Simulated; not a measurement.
# AuCClO: a trial structure relaxed, part 4 of 4

Aim: relax AuCClO from this start, CaGaSiH type (P3m1, No. 156), and see where it ends.

DFT PBEsol, scalar-relativistic, plane waves, PAW. Earlier steps stand in the parts before.

## (5) Changed: eigensolver.kind davidson

The input, input.yaml:

```yaml
crystal:
  lattice:
    - [3.3992142279, 0.0, 0.0]
    - [-1.699607114, 2.9438058742, 0.0]
    - [0.0, 0.0, 7.2892522446]
  atoms:
    - { symbol: C, position: [0.0, 0.0, 0.5740022041] }
    - { symbol: Au, position: [0.3333333333, 0.6666666667, 0.4190989719] }
    - { symbol: Cl, position: [0.6666666667, 0.3333333333, 0.1872214406] }
    - { symbol: O, position: [0.0, 0.0, 0.7351773835] }
basis:
  ecutwfc: 420
kpoints:
  mp_grid: { grid: [12, 12, 6] }
hamiltonian:
  xc: pbesol
scf:
  occupations: { method: gaussian, width: 0.01 }
  eigensolver: { kind: davidson }
output:
  forces: true
  eigenvalues: true
  stress: true
```

Run with:

```sh
dft run input.yaml --threads 1 --pin off --max-ram 2560MiB --backend cpu --events-out ev --progress --plain --runs-dir out
```

Output, cut to the lines that bear on the results:

```text
Warning: RAYON_NUM_THREADS=1 ignored (pool sized by the plan → 1); use --threads N
[...]
Pseudopotentials: kind: paw
Pseudopotential: C, paw, valence charge 4, recommended cutoff 420 eV (normal), C.paw
Pseudopotential: Au, paw, valence charge 19, recommended cutoff 420 eV (normal), Au.paw
Pseudopotential: Cl, paw, valence charge 7, recommended cutoff 420 eV (normal), Cl.paw
Pseudopotential: O, paw, valence charge 6, recommended cutoff 420 eV (normal), O.paw
[...]
--- Stress (GPa, compression-positive) ---
        0.003341      -0.000000      -0.000000
       -0.000000       0.003341      -0.000000
       -0.000000      -0.000000       0.049105
  P = ⅓ Tr σ = 0.0186 GPa (0.186 kbar)
--- Band table (eV; the first three rows and the last of 100) ---
  k-point 0: bands = ["-99.7594", "-51.1724", "-51.1724", "-51.1173", "-16.8224", "-9.5475", "-4.2295", "-1.0022", "-0.4527", "-0.4527", "1.7466", "1.7466", "2.0021", "2.0538", "2.0538", "2.4648", "5.0334", "5.0334", "10.1662", "10.1662", "10.4417"]
[...]
```

Wall time 22 s (1 thread of Arm Neoverse V1, shared host); peak memory 0.39 GiB.

| run | ending | energy change | pressure (GPa) | gap (eV) | force (eV/Å) | cycles | time |
| --- | --- | --- | --- | --- | --- | --- | --- |
| step 4 | converged | 0 | 0.0 | 0.20 | 0.00 | - | 2.6 min |
| variant | converged | 0.0 meV/atom | 0.0 | 0.20 | 0.00 | 8 | 22 s |

Same state: the changed solver leaves the energy within 0.5 meV/atom.

## (6) Results

What follows sums up all 4 parts. Changes of volume or cell count from the first structure of part 1.

Formation energies count from the elements, computed with the same settings in runs not shown here.

```
                          quantity                                                                       value
                              cell  a = 3.399 Å, b = 3.399 Å, c = 7.289 Å, α = 90.00°, β = 90.00°, γ = 120.00°
                       space group                                                              P3m1 (No. 156)
                            volume                                                               18.24 Å³/atom
                   gap on the mesh                                                                     0.20 eV
formation energy from the elements                                                              -0.195 eV/atom
```

**Reading.** The space group stayed P3m1, and from the first guess the volume went from 24.74 to 18.24 Å³/atom. With -0.19 eV/atom it lies under the elements, which doesn't yet make it stable against other compounds of them. These runs have no spin-orbit coupling; with Au it would split and shift bands. Layers here are held mostly by dispersion, which this level lacks, so their spacing and the stiffness across them are unreliable there.

These are semilocal Kohn-Sham gaps, which aren't the measured quantity. Such gaps usually fall short of the measured ones.
